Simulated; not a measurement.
# NdAu3: the cost of one run

Program: an electronic-structure code. Level of theory: DFT PBE, scalar-relativistic, plane waves, PAW; 4f electrons in the core of a trivalent norm-conserving potential. These are calculated values, not measurements.

1 further run of the same task is left out (it didn't finish).

## 1. The starting structure

Symmetry: P4/mmm, No. 123, tetragonal system. The conventional cell has a = 4.294 Å, b = 4.294 Å, c = 5.528 Å, α = 90.00°, β = 90.00°, γ = 90.00°. Around Nd (site symmetry 4/mmm) lie 2 Au at 2.76 Å. Au (site symmetry mmm) is surrounded by 2 Au at 2.15 Å. Around Au (site symmetry 4/mmm) lie 4 Au at 2.15 Å.

Coordinates:

```cif
data_structure
_symmetry_space_group_name_H-M 'P4/mmm'
_symmetry_Int_Tables_number 123
_cell_length_a 4.2936
_cell_length_b 4.2936
_cell_length_c 5.5283
_cell_angle_alpha 90.000
_cell_angle_beta 90.000
_cell_angle_gamma 90.000
_cell_volume 101.91
loop_
_atom_site_label
_atom_site_type_symbol
_atom_site_symmetry_multiplicity
_atom_site_Wyckoff_symbol
_atom_site_fract_x
_atom_site_fract_y
_atom_site_fract_z
_atom_site_occupancy
Nd1 Nd 1 a 0.00000 0.00000 0.00000 1
Au1 Au 2 e 0.50000 0.00000 0.50000 1
Au2 Au 1 b 0.00000 0.00000 0.50000 1
```

Recipe of the guess: random cell by space group and Wyckoff sites (P4/mmm, No. 123). Its size is a rough estimate.

## 2. The guess as it stands, on a coarse mesh

The input, input.yaml:

```yaml
crystal:
  lattice:
    - [4.29357912, 0.0, 0.0]
    - [0.0, 4.29357912, 0.0]
    - [0.0, 0.0, 5.52834587]
  atoms:
    - { symbol: Nd, position: [0.0, 0.0, 0.0] }
    - { symbol: Au, position: [0.5, 0.0, 0.5] }
    - { symbol: Au, position: [0.0, 0.5, 0.5] }
    - { symbol: Au, position: [0.0, 0.0, 0.5] }
basis:
  ecutwfc: 660
kpoints:
  mp_grid: { grid: [4, 4, 4] }
hamiltonian:
  xc: pbe
  pseudopotentials:
    kind: paw
    paw: { Nd: "pseudopotentials/pbe/nc/lanthanide_3plus/Nd.nc.paw" }
scf:
  occupations: { method: gaussian, width: 0.1 }
  lower_state_search: "off"
output:
  forces: true
  stress: true
  eigenvalues: true
```

The run is started by

```
$ dft run input.yaml --threads 1 --pin off --max-ram 2560MiB --backend cpu --events-out ev --progress --plain --runs-dir out
```

**Question.** How long does this run take on 1 thread of Arm Neoverse V1, shared host, and how much memory does it need?

About 11 s, with a peak of 0.4 GiB.
